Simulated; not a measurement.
# KH: a closer look at a trial structure

The task, for KH: compute bands, density of states and charges, tighten the relaxation, compute its phonons and locate the band edges and the effective masses.

Computed with an electronic-structure code (DFT PBE, scalar-relativistic, plane waves, PAW, unless a step's input says otherwise).

1 further run of the same task is left out (set aside as unsound or not needed).

### 1 The structure to begin with

The structure is hexagonal, space group P-6m2 (No. 187). Conventional cell: a = 4.459 Å, b = 4.459 Å, c = 24.878 Å, α = 90.00°, β = 90.00°, γ = 120.00°. Around K (site symmetry -6m2) lie 3 H at 2.57 Å. H (site symmetry -6m2) is surrounded by 3 K at 2.57 Å.

Structure file:

```cif
data_structure
_symmetry_space_group_name_H-M 'P 1'
_symmetry_Int_Tables_number 1
_cell_length_a 4.4585
_cell_length_b 4.4585
_cell_length_c 24.8782
_cell_angle_alpha 90.000
_cell_angle_beta 90.000
_cell_angle_gamma 120.000
_cell_volume 428.28
loop_
_atom_site_label
_atom_site_type_symbol
_atom_site_fract_x
_atom_site_fract_y
_atom_site_fract_z
_atom_site_occupancy
K1 K 0.33333 0.66667 0.30145 1
H1 H 0.66667 0.33333 0.30149 1
```

It is the end of an earlier relaxation with the same method, from a generated guess; it needn't be the stable form of this composition. At a tolerance of 0.02 Å it has layer group p-6m2 (No. 78); it has 8.61 Å²/atom, an uncorrected energy of -0.04 eV/atom over the elements.

Only a and b are periodic; c spans vacuum, so the box's volume, pressure and space group aren't properties of the sheet.

### 2 Electronic structure at the relaxed geometry

File input.yaml:

```yaml
crystal:
  lattice:
    - [4.4585092779, 3.055e-07, 0.0]
    - [-2.2292549036, 3.8611821449, 0.0]
    - [0.0, 0.0, 24.8782234]
  atoms:
    - { symbol: K, position: [0.3333333333, 0.6666666667, 0.3014451922] }
    - { symbol: H, position: [0.6666666667, 0.3333333333, 0.3014917523] }
  periodic: [true, true, false]
basis:
  ecutwfc: 420
kpoints:
  mp_grid: { grid: [6, 6, 1] }
  band_path:
    path:
      - [0.0, 0.0, 0.0]
      - [0.5, 0.0, 0.0]
      - [0.33333333, 0.33333333, 0.0]
      - [0.0, 0.0, 0.0]
    npoints: 14
hamiltonian:
  xc: pbe
scf:
  occupations: { method: gaussian, width: 0.02 }
  n_extra_bands: 6
output:
  forces: true
  stress: true
  eigenvalues: true
  populations: true
  dos: { projected: true, de: 0.02, nscf_kmesh: { grid: [9, 9, 1] } }
  bader: true
  write_density: true
  write_potential: true
  elf: true
  volumetric_format: npy
```

On the command line:

```bash
> dft run input.yaml --threads 1 --pin off --max-ram 2048MiB --backend cpu --events-out ev --progress --plain --runs-dir out
```

The log of the run:

```text
Warning: RAYON_NUM_THREADS=1 ignored (pool sized by the plan → 1); use --threads N
scf.n_extra_bands = 6 over 5 filled bands (N_el = 10.0): the run solves 11 bands
Engine: dft, aarch64-unknown-linux-gnu
Pseudopotentials: kind: paw
Pseudopotential: K, paw, valence charge 9, recommended cutoff 420 eV (normal), K.paw
Pseudopotential: H, paw, valence charge 1, recommended cutoff 420 eV (normal), H.paw
Functional definition: PBE
  parameter kappa = 0.804
  parameter beta = 0.06672455060314922
  exchange = pbe_x(kappa = kappa, mu = beta*pi^2/3)
  correlation = pbe_c(beta = beta)
Crystal: 2 atoms, lattice volume = 428.282 Å³
Basis set: ecut = 420 eV, 8417 PW (Γ), exchange–correlation on 60×60×360 points (8 copies of the dense FFT grid, shifted against one another)
Bands: 11, of which v1, the nominal top of the filled ones, is band 5 counted from 1 (4 counted from 0)
Symmetry: 6 space group operations
Space group: P3m1 (ITA 156), of the structure as read, at distance tolerance 7.5e-5 Å
k-points: 7 of 36 (time reversal used)
Non-local potential: K, projectors of the file, l = 0: 3, l = 1: 2, l = 2: 2
Non-local potential: H, projectors of the file, l = 0: 2, l = 1: 1
PAW form: soft (Blöchl's): semilocal exchange-correlation on the pseudo side does not see the compensation charge
PAW one-centre angular grid: K, 110 points (default); XC on 64 Gauss nodes
PAW one-centre angular grid: H, 110 points (default); XC on 64 Gauss nodes
Initial density: superposition of atomic densities (neutral atoms: chi_scale 0, normalization atom), corrected by the library's trained network
Initial wavefunctions: pseudopotential atomic-orbital guess
Functional: x = pbe(κ = 0.804, μ = 0.2195149727645171), c = pbe(β = 0.06672455060314922)
SCF iter   1: F=—  HF=-1553.736901 eV  |F-HF|=—  |Δ(HF+E_count)|=         —  Δρ=4.43e-4  dr2=1.10e-3  ethr=1.77e-3  ⟨swp⟩=7.6  Hψ=660  notcnv=0
preconditioner: auto → none  [insulator: Δε(μ)=3.075 eV  Ē_g=5.418 eV  σ=0.020 eV  W_gap=1.00  n_scr=10 (ndim 8)  ℏωp=2.5 eV  f_vac=0.806  D(μ)=0.00/eV (n_scr^D=0)  ε∞_Penn≈1.2]
SCF iter   2: F=—  HF=-1553.738855 eV  |F-HF|=—  |Δ(HF+E_count)|=   1.95e-3  Δρ=2.13e-4  dr2=1.64e-4  ethr=1.10e-5  ⟨swp⟩=3.3  Hψ=220  notcnv=0  defer=11
SCF iter   3: F=—  HF=-1553.739811 eV  |F-HF|=—  |Δ(HF+E_count)|=   9.55e-4  Δρ=5.74e-5  dr2=8.80e-6  ethr=1.64e-6  ⟨swp⟩=2.6  Hψ=113  notcnv=0  defer=11
SCF iter   4: F=—  HF=-1553.739980 eV  |F-HF|=—  |Δ(HF+E_count)|=   1.70e-4  Δρ=8.15e-6  dr2=2.72e-7  ethr=8.80e-8  ⟨swp⟩=3.4  Hψ=153  notcnv=0  defer=11
iter 5 did not close the SCF: its close was put off for the readings that it lacked (scf_convergence_deferred on its scf_iter line)
SCF iter   5: F=-1553.739981 eV  HF=-1553.739981 eV  |F-HF|=5.46e-8  |Δ(HF+E_count)|=   1.04e-6  Δρ=1.91e-6  dr2=1.23e-8  ethr=2.72e-9  ⟨swp⟩=2.0  Hψ=103  notcnv=0  defer=11
SCF iter   6: F=-1553.739981 eV  HF=-1553.739981 eV  |F-HF|=2.15e-10  |Δ(HF+E_count)|=   5.99e-8  Δρ=4.57e-7  dr2=1.60e-9  ethr=1.23e-10  ⟨swp⟩=13.3  Hψ=610  notcnv=0
SCF 1 converged in 6 iterations: F = -1553.739981 eV  dr2 = 1.60e-9
NSCF: frozen V_eff on 43 k-points
NSCF: frozen V_eff on 12 k-points
SCF converged after 6 iterations
Free energy (F): -1553.739981 eV
Harris-Foulkes:  -1553.739981 eV  (|F-HF|=2.15e-10)
Internal energy: -1553.739981 eV  (E = F + TS)
E sigma→0 (E₀):  -1553.739981 eV
Fermi energy:    -2.341002 eV
--- Per-component energies (eV) ---
  E_band       = -175.553045
  E_kinetic    = 266.633404
  E_local      = -3629.105953  (includes V_loc(G=0)·N_el)
  E_nonlocal   = 14.055778
  E_hartree    = 1689.114387
  E_xc         = -143.773758
  E_vxc        = -175.947933  (∫ρ·V_xc dr)
  E_paw        = -782.275452  (= ΣΔE_a)
  E_vpaw       = -29.415907  (= ΣTr[D̂ρ^β])
  E_aug_tail   = -0.001111  (compensation charges beyond the density's cutoff)
  E_ewald      = 1031.612725
  E_smearing   = -0.000000  (= −TS)
  E_closure    = 0.000000  (closes the sum)
  Σ components = -1553.739981   (vs F -1553.739981, Δ=0.00e0)
--- Forces (eV/Å), atoms counted from 1 ---
  atom   1  K      0.00000000     0.00000000     0.00096304
  atom   2  H      0.00000000     0.00000000    -0.00093727
  max |Σ_I F_I| component: 2.58e-5 eV/Å
--- 2D stress c σ (N/m, compression-positive) ---
        0.014212      -0.000000       0.000000
       -0.000000       0.014212       0.000000
        0.000000       0.000000       0.000000
  P = ½ c Tr σ = 0.0142 N/m
--- Band table (eV; the first three rows and the last of 7) ---
  k-point 0: bands = ["-33.2740", "-16.9023", "-16.6685", "-16.6685", "-4.8442", "-0.8453 (-0.8456°)", "-0.5212 (-0.5227°)", "0.4177", "0.4648", "1.5322", "1.5607"]
  k-point 1: bands = ["-33.2726", "-16.8993", "-16.6961", "-16.6741", "-4.6349", "-0.6052 (-0.6055°)", "-0.3377 (-0.3386°)", "0.6817", "0.6874", "1.5755", "1.8010"]
  k-point 2: bands = ["-33.2696", "-16.8931", "-16.7503", "-16.6853", "-4.1825", "-0.0156 (-0.0157°)", "0.0889 (0.0888°)", "1.1933 (1.1161°)", "1.4618", "1.7769", "2.3821"]
  k-point 6: bands = ["-33.2674", "-16.8885", "-16.7533", "-16.7311", "-3.8368", "0.7607", "1.2932", "1.4755 (1.4755°)", "1.8250 (1.8250°)", "2.5336", "2.9335"]
  ° read free of the cell's end (the report's vacuum.weakly_bound_levels)
--- Löwdin populations: 2 sites ---
  site symbol       q [e]
     0      K      8.3439
     1      H      1.6175
  spilling = 0.003853 (of n_electrons = 10.000000)
--- Bader charges: 2 sites ---
  site symbol  charge [e]  shift [e]
     0      K      0.7869     0.0000
     1      H     -0.7869     0.0000
  estimated error of the sums over rays = 5.9e-4 e
```

Wall time 28 s (1 thread of Arm Neoverse V2, shared host); peak memory 0.46 GiB.

Site by site:

```tsv
atom	Löwdin electrons	Bader charge (e)	Bader volume (Å³)
K1	8.34	+0.79	25.6
H2	1.62	-0.79	24.6
```

From bands.tsv, the levels nearest the gap at the path's corners, in eV from the valence-band top:

```tsv
point	band 5	band 6	band 7	band 8	band 9
Γ	-1.01	2.99	3.32	4.25	4.30
M	-0.10	3.96	4.71	5.47	5.52
K	0.00	4.60	5.13	5.31	5.66
Γ	-1.01	2.99	3.32	4.25	4.30
```

Highest filled and lowest empty level along the path:

```
distance (1/Å)  highest filled (eV)  lowest empty (eV)
          0.00                -1.01               2.99
          0.23                -0.85               3.17
          0.46                -0.48               3.69
          0.70                -0.15               3.93
          0.88                -0.10               3.97
          1.01                -0.06               4.11
          1.15                -0.02               4.38
          1.28                 0.00               4.60
          1.55                -0.15               4.05
          1.82                -0.58               3.52
          2.09                -0.95               3.05
```

Counts of states by energy window (eV from the valence-band top), total and by projection:

```
from  to  total  K 4s  H 1s
  -8  -7   0.00  0.00  0.00
  -7  -6   0.00  0.00  0.00
  -6  -5   0.00  0.00  0.00
  -5  -4   0.00  0.00  0.00
  -4  -3   0.00  0.00  0.00
  -3  -2   0.00  0.00  0.00
  -2  -1   0.02  0.01  0.01
  -1   0   1.93  0.33  1.53
   0   1   0.06  0.00  0.05
   1   2   0.00  0.00  0.00
   2   3   0.01  0.00  0.00
   3   4   2.22  0.78  0.18
   4   5   3.02  0.46  0.05
```

The solved bands begin to run out at 5.4 eV, so nothing above is shown.

A further 8 or so states lie below the table's range.

Density in a lattice plane of the grid's cell (edges 4.46 and 4.46 Å, at 0.301 of the third edge), which holds K and H.

Ten even steps from '0' (0.01 e/Å³) to '9' (4.19 e/Å³):
```
000000000000000000000000
000000000111110000000000
000000012333211000000000
000001245665421000000000
000012578987421000000000
000025799997420000000000
000137999985310000000000
000247999853100000000000
001246776531000000000000
001234443210000000000000
000112211000000001100000
000000000000000112110000
000000000000001232100000
000000000000011222100000
000000000000011111000000
000000000000000000000000
000000000000000000000000
000000000000000000000000
000000000000000000000000
000000000000000000000000
```
Columns run along the first of these edges and rows up along the second, over one cell in 24 and 20 even steps from the bottom left corner. Atoms in the plane (fractional): K at (0.33, 0.67), H at (0.67, 0.33).

ELF in the same plane.

Values, 12 rows by 12 columns:
```
0.01 0.01 0.02 0.15 0.43 0.61 0.62 0.43 0.15 0.03 0.01 0.01
0.02 0.02 0.29 0.73 0.86 0.87 0.86 0.74 0.28 0.03 0.02 0.05
0.03 0.15 0.73 0.88 0.80 0.81 0.88 0.72 0.17 0.04 0.23 0.22
0.05 0.43 0.86 0.80 0.60 0.80 0.85 0.43 0.06 0.37 0.81 0.34
0.07 0.61 0.87 0.81 0.80 0.86 0.57 0.11 0.42 0.94 0.96 0.38
0.08 0.62 0.86 0.88 0.85 0.57 0.13 0.44 0.97 1.00 0.98 0.42
0.08 0.43 0.74 0.72 0.43 0.11 0.44 0.97 1.00 1.00 0.98 0.42
0.05 0.15 0.28 0.17 0.06 0.42 0.97 1.00 1.00 1.00 0.98 0.39
0.03 0.03 0.03 0.04 0.37 0.94 1.00 1.00 1.00 1.00 0.96 0.34
0.02 0.01 0.02 0.23 0.81 0.96 0.98 0.98 0.98 0.96 0.83 0.23
0.01 0.01 0.05 0.22 0.34 0.38 0.42 0.42 0.39 0.34 0.23 0.06
0.01 0.01 0.02 0.03 0.05 0.07 0.08 0.08 0.05 0.03 0.02 0.01
```
Columns run along the first of these edges and rows up along the second, over one cell in 12 and 12 even steps from the bottom left corner. Atoms in the plane (fractional): K at (0.33, 0.67), H at (0.67, 0.33).

Both are smooth fields of the valence electrons: close to the nuclei they are not physical.

Outside the cores ELF peaks at 1.00 beside H, off the lines to its neighbours, 1.0 Å from H; 1.00 at H.

### 3 A run with other settings

File input.yaml:

```yaml
crystal:
  lattice:
    - [4.4585092779, 3.055e-07, 0.0]
    - [-2.2292549036, 3.8611821449, 0.0]
    - [0.0, 0.0, 24.8782234]
  atoms:
    - { symbol: K, position: [0.3333333333, 0.6666666667, 0.3014451922] }
    - { symbol: H, position: [0.6666666667, 0.3333333333, 0.3014917523] }
  periodic: [true, true, false]
basis:
  ecutwfc: "400 K"
kpoints:
  mp_grid: { grid: [6, 6, 1] }
hamiltonian:
  xc: pbe
scf:
  occupations: { method: gaussian, width: 0.02 }
  max_iter: 100
output:
  forces: true
  eigenvalues: true
  stress: true
```

On the command line:

```bash
> dft run input.yaml --threads 1 --pin off --max-ram 2048MiB --backend cpu --events-out ev --progress --plain --runs-dir out
```

The log of the run:

```text
Error: inconsistent input (basis.ecutwfc, kpoints): the smallest per-k basis holds n_pw = 0 plane waves (k-point 1, counted from 0 among those solved) but the deck needs at least 6 band(s) per channel, and no run solves more bands than the smallest per-k basis has plane waves; raise basis.ecutwfc until the smallest per-k basis, which caps the automatic band count, holds at least 6 plane waves
```

Wall time 0.04 s (1 thread of Arm Neoverse V2, shared host); peak memory 0.066 GiB.

### 4 Reading the log

The program refused the input before any cycle. The line that matters: «inconsistent input (basis.ecutwfc, kpoints): the smallest per-k basis holds n_pw = 0 plane waves (k-point 1, counted from 0 among those solved) but the deck needs at least 6 band(s) per channel ...»

The suspect setting: basis.ecutwfc is 400 K. The trouble is the unit typed with the number. At this value the smallest basis holds 0 plane waves, fewer than the 6 bands to be solved.

Fix: set basis.ecutwfc to 420.

### 5 Tight relaxation for the response runs, on the response runs' mesh and smearing

File input.yaml:

```yaml
crystal:
  lattice:
    - [4.4585092779, 3.055e-07, 0.0]
    - [-2.2292549036, 3.8611821449, 0.0]
    - [0.0, 0.0, 24.8782234]
  atoms:
    - { symbol: K, position: [0.3333333333, 0.6666666667, 0.3014451922] }
    - { symbol: H, position: [0.6666666667, 0.3333333333, 0.3014917523] }
  periodic: [true, true, false]
basis:
  ecutwfc: 420
kpoints:
  mp_grid: { grid: [6, 6, 1] }
hamiltonian:
  xc: pbe
scf:
  occupations: { method: fixed }
output:
  forces: true
  stress: true
  eigenvalues: true
  write_density: true
  write_potential: true
  elf: true
  volumetric_format: npy
relax:
  adjacent_minimum: "off"
  f_tol: 0.001
  max_steps: 60
  cell: { stress_2d_tol: 0.005 }
```

On the command line:

```bash
> dft run input.yaml --threads 1 --pin off --max-ram 2048MiB --backend cpu --events-out ev --progress --plain --runs-dir out
```

The log of the run, cut to the lines that bear on the results:

```text
Warning: RAYON_NUM_THREADS=1 ignored (pool sized by the plan → 1); use --threads N
[...]
Pseudopotentials: kind: paw
Pseudopotential: K, paw, valence charge 9, recommended cutoff 420 eV (normal), K.paw
Pseudopotential: H, paw, valence charge 1, recommended cutoff 420 eV (normal), H.paw
Functional definition: PBE
[...]
Crystal: 2 atoms, lattice volume = 428.282 Å³
Basis set: ecut = 420 eV, 8417 PW (Γ), exchange–correlation on 60×60×360 points (8 copies of the dense FFT grid, shifted against one another)
Bands: 9, of which v1, the nominal top of the filled ones, is band 5 counted from 1 (4 counted from 0)
Symmetry: 6 space group operations
Space group: P3m1 (ITA 156), of the structure as read, at distance tolerance 7.5e-5 Å
k-points: 7 of 36 (time reversal used)
[...]
        0.001811      -0.000000      -0.000000
       -0.000000       0.001811       0.000000
       -0.000000       0.000000       0.000000
  P = ½ c Tr σ = 0.0018 N/m
--- Band table (eV; the first three rows and the last of 7) ---
  k-point 0: bands = ["-33.2793", "-16.9072", "-16.6739", "-16.6739", "-4.8425", "-0.8451 (-0.8454°)", "-0.5211 (-0.5227°)", "0.4165", "0.4629"]
[...]
  ° read free of the cell's end (the report's vacuum.weakly_bound_levels)
--- Relaxed structure (4 steps of the walk, 4 accepted, 1 SCFs on fresh bases) ---
  F+E_penalty+E_count = -1553.73999225 eV   max|allowed force component| = 3.722e-5 eV/Å   (the final SCF, on the basis selected at the relaxed cell)
  cell:  # Å, volume = 429.0289 Å³
    - [4.462397734157125, 3.058122282950103e-7, 7.126969917659147e-92]
    - [-2.2311991319197206, 3.864549646664074, -1.425393992462439e-91]
    - [3.9768083853056105e-91, -6.888033142719382e-91, 24.8782234]
  atoms:
    - { symbol: K, position: [0.33333333333333337, 0.6666666666666667, 0.3014693682560285] }
    - { symbol: H, position: [0.6666666666666666, 0.33333333333333326, 0.30146757624397164] }
```

Run time: 19 s. Hardware: 1 thread of Arm Neoverse V2, shared host; peak memory 0.43 GiB.

Step by step:

```tsv
step	energy from step 1 (eV/cell)	largest force component (eV/Å)	area (Å²)
1	0.0000	0.0010	17.215
2	0.0000	0.0018	17.223
3	0.0000	0.0010	17.234
4	0.0000	0.0000	17.245
5	0.0000	0.0000	17.245
```

Step 1 is the start. The plane-wave basis is chosen anew at step 5, where the geometry repeats and the energy can jump.

```tsv
	before	after
a (Å)	4.459	4.462
b (Å)	4.459	4.462
γ (°)	120.0	120.0
area (Å²/atom)	8.61	8.62
thickness between outermost nuclei (Å)	0.00	0.00
shortest distance (Å)	2.574	2.576
layer group	p-6m2 (No. 78)	p-6m2 (No. 78)
```

Density in a lattice plane of the grid's cell (edges 4.46 and 4.46 Å, at 0.301 of the third edge), which holds K and H.

Ten even steps from ' ' (0.01 e/Å³) to '@' (4.19 e/Å³):
```
                                                
                  ..........                    
              ..::------::....                  
          ..::==++****++==::..                  
        ..::++##%%@@%%##==::..                  
        ::++##@@@@@@@@##==::                    
      ..--##@@@@@@@@%%++--..                    
      ::==##@@@@@@%%++--..                      
    ..::==**####**++--..                        
    ..::--======--::..                          
      ....::::....                ....          
                              ....::....        
                            ..::--::..          
                          ....::::::..          
                          ..........            
                                                
                                                
                                                
                                                
                                                
```
Columns run along the first of these edges and rows up along the second, over one cell in 24 and 20 even steps from the bottom left corner. Atoms in the plane (fractional): K at (0.33, 0.67), H at (0.67, 0.33).

ELF in the same plane.

Values, 12 rows by 12 columns:
```
0.01 0.01 0.02 0.15 0.43 0.61 0.61 0.43 0.14 0.02 0.01 0.01
0.02 0.02 0.29 0.73 0.86 0.87 0.86 0.74 0.28 0.03 0.02 0.05
0.03 0.15 0.73 0.88 0.80 0.81 0.88 0.72 0.16 0.04 0.23 0.22
0.05 0.43 0.86 0.80 0.60 0.80 0.85 0.43 0.06 0.37 0.82 0.34
0.07 0.61 0.87 0.81 0.80 0.86 0.57 0.11 0.42 0.94 0.96 0.39
0.08 0.61 0.86 0.88 0.85 0.57 0.13 0.44 0.97 1.00 0.98 0.42
0.08 0.43 0.74 0.72 0.43 0.11 0.44 0.97 1.00 1.00 0.98 0.42
0.05 0.14 0.28 0.16 0.06 0.42 0.97 1.00 1.00 1.00 0.98 0.39
0.03 0.02 0.03 0.04 0.37 0.94 1.00 1.00 1.00 1.00 0.96 0.35
0.02 0.01 0.02 0.23 0.82 0.96 0.98 0.98 0.98 0.96 0.83 0.23
0.01 0.01 0.05 0.22 0.34 0.39 0.42 0.42 0.39 0.35 0.23 0.06
0.01 0.01 0.02 0.03 0.05 0.07 0.08 0.08 0.05 0.03 0.02 0.01
```
Columns run along the first of these edges and rows up along the second, over one cell in 12 and 12 even steps from the bottom left corner. Atoms in the plane (fractional): K at (0.33, 0.67), H at (0.67, 0.33).

Both are smooth fields of the valence electrons: close to the nuclei they are not physical.

Maxima of ELF outside the ion cores: 1.00 beside H, off the lines to its neighbours, 1.0 Å from H; 1.00 at H.

(Continued in part 2 of 2.)
